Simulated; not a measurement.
**CoGe (quartet): inputs that go wrong**

2 inputs are run for CoGe (quartet) as typed; the log has to tell whether the result can be used and what must change.

The runs use an electronic-structure code, Gaussian basis; the settings change from run to run.

19 further runs of the same task are left out: 2 for a known fault of the program, 6 that didn't finish, 11 set aside as unsound or not needed. Runs told in other sessions of the task aren't counted.

**1. The system**

The geometry is a PBE0/def2-TZVP stationary point (not a proven minimum). No spin-orbit coupling is included. The filled d shell of Ge may be among the frozen orbitals whatever the setting's name suggests.

2 atoms, charge 0, spin multiplicity 4.

Atoms are counted from 1 here; the program's logs count them from 0.

Bond lengths: Co1–Ge2 2.312 Å.

**2. Attempt 1**

Input file in.yaml:

```yaml
crystal:
  periodic: [false, false, false]
  atoms:
    - {symbol: Co, position_ang: [0.000000, 0.000000, 0.000000]}
    - {symbol: Ge, position_ang: [0.000000, 0.000000, 2.312000]}
basis:
  gaussian: {orbitals: 6-31G}
magnetization: {spin_polarized: false, initial_magnetization: 3}
correlation: {active_space: {window: {electrons: 5, orbitals: 5}, places: [1, 2]}}
accuracy: high
scf: {lower_state_search: off}
```

Run with:

```
> dft run in.yaml --threads 1 --pin off --events-out ev --progress --plain --max-ram 2393MiB
```

Output:

```text
Error: invalid value for `correlation.active_space`: name one of window, places and ras
```

Wall time 0.03 s (1 thread of Intel Xeon 6975P-C, shared host).

**Diagnosis.** The run was refused. The active space is defined twice. Fix: keep one definition.

**3. Attempt 2**

Input file in.yaml:

```yaml
crystal:
  periodic: [false, false, false]
  atoms:
    - {symbol: Co, position_ang: [0.000000, 0.000000, 0.000000]}
    - {symbol: Ge, position_ang: [0.000000, 0.000000, 2.312000]}
basis:
  gaussian: {orbitals: def2-SVP}
magnetization: {spin_polarized: false, initial_magnetization: 4}
hamiltonian: {xc: hf}
output: {orbitals: {seedname: orbitals}}
```

Launched as before.

Output:

```text
Error: a molecule whose nuclei and cores have a total charge of 59 cannot have a net charge of 0 together with 4 unpaired electrons
```

It took 0.03 s on 1 thread of Intel Xeon 6975P-C, shared host.

**Diagnosis.** The run was refused. The number of unpaired electrons doesn't fit the electron count. Cure: make charge and initial_magnetization agree.

**4. How the runs ended**

```tsv
attempt	level	ended	cause	time
1	CASSCF(5,5)/6-31G	refused	the active space is defined twice	0.03 s
2	HF (ROHF)/def2-SVP	refused	the number of unpaired electrons doesn't fit the electron count	0.03 s
```

2 refused.
